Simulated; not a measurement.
**Cu3Sb2: one candidate of a structure search**

The task: take a trial cell of Cu3Sb2 to zero force and stress.

Program: an electronic-structure code. Level of theory: DFT PBE, scalar-relativistic, plane waves, PAW. These are calculated values, not measurements.

## Step 1: The system as given

It takes space group P6/mmm (No. 191, hexagonal). Conventional cell: a = 5.778 Å, b = 5.778 Å, c = 4.024 Å, α = 90.00°, β = 90.00°, γ = 120.00°. Cu (site symmetry -6m2) is surrounded by 2 Sb at 2.01 Å. Cu (site symmetry 6/mmm) has 6 Cu at 3.34 Å as nearest neighbours. Sb (site symmetry -6m2) has 2 Cu at 2.01 Å as nearest neighbours.

As a file:

```xyz
5
Lattice="5.7782 0.0000 0.0000 -2.8891 5.0041 0.0000 0.0000 0.0000 4.0239" Properties=species:S:1:pos:R:3 pbc="T T T"
Cu    0.0000    3.3361    0.0000
Cu    2.8891    1.6680    0.0000
Cu    0.0000    0.0000    0.0000
Sb    0.0000    3.3361    2.0119
Sb    2.8891    1.6680    2.0119
```

Recipe of the guess: random cell by space group and Wyckoff sites (P6/mmm, No. 191). Lengths come from tabulated atomic sizes and are only a guess.

## Step 2: Probe: one point on a coarse mesh

input.yaml reads:

```yaml
crystal:
  lattice:
    - [5.77821898, 0.0, 0.0]
    - [-2.88910949, 5.00408443, 0.0]
    - [0.0, 0.0, 4.02387425]
  atoms:
    - { symbol: Cu, position: [0.33333333, 0.66666667, 0.0] }
    - { symbol: Cu, position: [0.66666667, 0.33333333, 0.0] }
    - { symbol: Cu, position: [0.0, 0.0, 0.0] }
    - { symbol: Sb, position: [0.33333333, 0.66666667, 0.5] }
    - { symbol: Sb, position: [0.66666667, 0.33333333, 0.5] }
basis:
  ecutwfc: 420
kpoints:
  mp_grid: { grid: [3, 3, 4] }
hamiltonian:
  xc: pbe
scf:
  occupations: { method: gaussian, width: 0.1 }
  lower_state_search: "off"
output:
  forces: true
  stress: true
  eigenvalues: true
```

The run is started by

```bash
dft run input.yaml --threads 1 --pin off --max-ram 2048MiB --backend cpu --events-out ev --progress --plain --runs-dir out
```

The log of the run, cut to the lines that bear on the results:

```text
Warning: RAYON_NUM_THREADS=1 ignored (pool sized by the plan → 1); use --threads N
[...]
Pseudopotentials: kind: paw
Pseudopotential: Cu, paw, valence charge 19, recommended cutoff 420 eV (normal), Cu.paw
Pseudopotential: Sb, paw, valence charge 15, recommended cutoff 420 eV (normal), Sb.paw
Functional definition: PBE
[...]
Crystal: 5 atoms, lattice volume = 116.349 Å³
Basis set: ecut = 420 eV, 2305 PW (Γ), exchange–correlation on 80×80×54 points (8 copies of the dense FFT grid, shifted against one another)
Bands: 53, of which v1, the nominal top of the filled ones, is band 44 counted from 1 (43 counted from 0)
Symmetry: 24 space group operations
Space group: P6/mmm (ITA 191), of the structure as read, at distance tolerance 4.9e-5 Å
[...]
SCF converged after 9 iterations
Free energy (F): -32834.223854 eV
[...]
E sigma→0 (E₀):  -32834.213319 eV
Entropy (-TS):   -0.021069 eV (-4.214 meV/atom)
Fermi energy:    9.435220 eV
[...]
--- Forces (eV/Å), atoms counted from 1 ---
  atom   1  Cu    -0.00000000    -0.00000000     0.00000000
  atom   2  Cu    -0.00000000     0.00000000     0.00000000
  atom   3  Cu     0.00000000    -0.00000000     0.00000000
  atom   4  Sb     0.00000000    -0.00000000     0.00000000
  atom   5  Sb     0.00000000     0.00000000     0.00000000
[...]
--- Stress (GPa, compression-positive) ---
       -4.970195       0.000000       0.000000
        0.000000      -4.970195       0.000000
        0.000000       0.000000     106.120477
  P = ⅓ Tr σ = 32.0600 GPa (320.600 kbar)
--- Band table (eV; the first three rows and the last of 9) ---
[...]
```

Run time: 4.3 s. Hardware: 1 thread of Arm Neoverse V1, shared host; peak memory 0.38 GiB.

The probe gives pressure 32.1 GPa, largest force 0.00 eV/Å, gap on this mesh none (metal). A cheap, loose relaxation comes first.

[end of part 1 of 4]
